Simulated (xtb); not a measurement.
# A workflow on doublet GeSiH3OF−, part 2 of 2

xtb 6.7.1. The steps go on from the part before.

### 4 What came out

The summary covers parts 1 to 2.

| quantity | value |
| --- | --- |
| run 1, GFN0-xTB: total energy at the end | -14.09267 Eh |
| run 1, GFN0-xTB: HOMO energy (partly filled) | -8.73 eV |
| run 1, GFN0-xTB: LUMO energy | -8.34 eV |
| run 1, GFN0-xTB: dispersion energy | -4.43 kJ/mol |
| run 1, GFN0-xTB: mean polarisability (D4 model) | 84.7 bohr³ |
| anion: total energy | -14.09267 Eh |
| anion: HOMO energy (partly filled) | -8.73 eV |
| anion: LUMO energy | -8.34 eV |
| anion: dispersion energy | -4.43 kJ/mol |
| anion: mean polarisability (D4 model) | 84.7 bohr³ |
| anion: lowest harmonic wavenumber | 28 cm⁻¹ |
| anion: highest harmonic wavenumber | 1879 cm⁻¹ |
| anion: zero-point energy | 63.7 kJ/mol |

What this shows: The optimisation (run 1, GFN0-xTB) took 44 steps and changed the energy by -1.336 eV. Bonds broke or formed on the way. All 15 modes (anion) are real, though the softest (28 cm⁻¹) is within numerical noise.

Run times: of two timed runs behind this (inputs of 7 atoms), the shorter took 0.05 s of wall time and the longer 0.06 s, on one thread of AMD EPYC 9R45 (Zen 5). Launch command of the longer: `xtb coord -o vtight --gfn0 --chrg -1 --uhf 1 --pop --dipole > run.log`. The hosts were shared, so the times are rough.
